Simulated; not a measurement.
Geometry optimisation, DFT PBE-D3(BJ), scalar-relativistic, plane waves, PAW.

Input:

```yaml
crystal:
  lattice:
    - [5.916928, 0.0, 0.0]
    - [0.0, 5.3368, 0.0]
    - [0.0, 0.0, 17.764311]
  atoms:
    - { symbol: Si, position: [0.0, 0.0, 0.05629264] }
    - { symbol: Si, position: [0.50000001, 0.25, 0.05629264] }
    - { symbol: O, position: [0.0, 0.0, 0.15794851] }
    - { symbol: O, position: [0.1948, 0.25, 0.05629264] }
    - { symbol: O, position: [0.50000001, 0.0, 0.12117653] }
    - { symbol: O, position: [0.80520002, 0.25, 0.05629264] }
    - { symbol: Si, position: [0.50000001, 0.0, 0.2228324] }
    - { symbol: Si, position: [0.0, 0.25, 0.2228324] }
    - { symbol: O, position: [0.50000001, 0.0, 0.32448827] }
    - { symbol: O, position: [0.69480001, 0.25, 0.2228324] }
    - { symbol: O, position: [0.0, 0.0, 0.28771629] }
    - { symbol: O, position: [0.30520001, 0.25, 0.2228324] }
    - { symbol: Si, position: [0.0, 0.5, 0.05629264] }
    - { symbol: Si, position: [0.50000001, 0.75, 0.05629264] }
    - { symbol: O, position: [0.0, 0.5, 0.15794851] }
    - { symbol: O, position: [0.1948, 0.75, 0.05629264] }
    - { symbol: O, position: [0.50000001, 0.5, 0.12117653] }
    - { symbol: O, position: [0.80520002, 0.75, 0.05629264] }
    - { symbol: Si, position: [0.50000001, 0.5, 0.2228324] }
    - { symbol: Si, position: [0.0, 0.75, 0.2228324] }
    - { symbol: O, position: [0.50000001, 0.5, 0.32448827] }
    - { symbol: O, position: [0.69480001, 0.75, 0.2228324] }
    - { symbol: O, position: [0.0, 0.5, 0.28771629] }
    - { symbol: O, position: [0.30520001, 0.75, 0.2228324] }
    - { symbol: Cl, position: [0.33333334, 0.33333333, 0.38641018], spin: 1.0 }
magnetization:
  spin_polarized: true
basis:
  ecutwfc: 420.0
kpoints:
  mp_grid: { grid: [2, 2, 1] }
hamiltonian:
  xc: pbe
  dispersion: d3bj
  pseudopotentials: { kind: paw, paw: { folder: soft_1 } }
scf:
  occupations: { method: gaussian, width: 0.05 }
  lower_state_search: "off"
relax:
  f_tol: 0.03
  max_steps: 60
  adjacent_minimum: "off"
  constraints: [{ sites: [0, 1, 3, 5, 12, 13, 15, 17] }]
```

Command:

```bash
$ dft run input.yaml --threads 2 --pin off --max-ram 5120MiB --backend cpu --events-out ev --progress --plain --runs-dir out
```

Problem. Where does it end, and by what steps?

Solution. The run converged. Limits of this set-up: coarse k mesh, thin slab, slab without dipole correction. After 16 steps the energy has fallen by 3.290 eV; Cl25 moved furthest, 0.67 Å. Joined: O9–Cl25.

```
step  energy less start (eV)  largest force component (eV/Å)  accepted
   0                  0.0000                           4.660       yes
   1                 -0.7939                           3.610       yes
   2                 -1.6621                           0.950       yes
   3                 -1.7854                           0.605       yes
   4                 -1.8873                           0.425       yes
   5                 -1.9285                           0.277       yes
   6                 -2.0121                           1.293       yes
   7                 -2.2575                           0.943       yes
   8                 -2.5378                           1.140       yes
   9                 -3.0284                           1.084       yes
  10                 -3.0312                           2.174       yes
  11                 -3.2232                           0.438       yes
  12                 -3.2475                           0.612       yes
  13                 -3.2146                           1.014        no
  14                 -3.2866                           0.123       yes
  15                 -3.2898                           0.036       yes
  16                 -3.2900                           0.021       yes
```

```xyz
25
Lattice="5.9169 0.0000 0.0000 0.0000 5.3368 0.0000 0.0000 0.0000 17.7643" Properties=species:S:1:pos:R:3
Si 0.000 0.000 1.000
Si 2.958 1.334 1.000
O -0.007 -0.004 2.734
O 1.153 1.334 1.000
O 2.962 -0.005 2.097
O 4.764 1.334 1.000
Si 2.957 -0.001 4.052
Si -0.015 1.334 4.059
O 3.032 0.038 5.892
O 4.088 1.334 3.928
O 0.013 0.008 5.086
O 1.832 1.334 3.931
Si 0.000 2.668 1.000
Si 2.958 4.003 1.000
O -0.007 2.672 2.734
O 1.153 4.003 1.000
O 2.962 2.673 2.097
O 4.764 4.003 1.000
Si 2.957 2.670 4.052
Si 0.010 4.003 4.090
O 3.032 2.631 5.892
O 4.079 4.003 4.010
O 0.013 2.660 5.086
O 1.832 4.003 3.957
Cl 2.335 1.334 6.524
```

Run time: 4.1 min on 2 threads of Arm Neoverse V2 (shared host), peak memory 1.1 GiB.
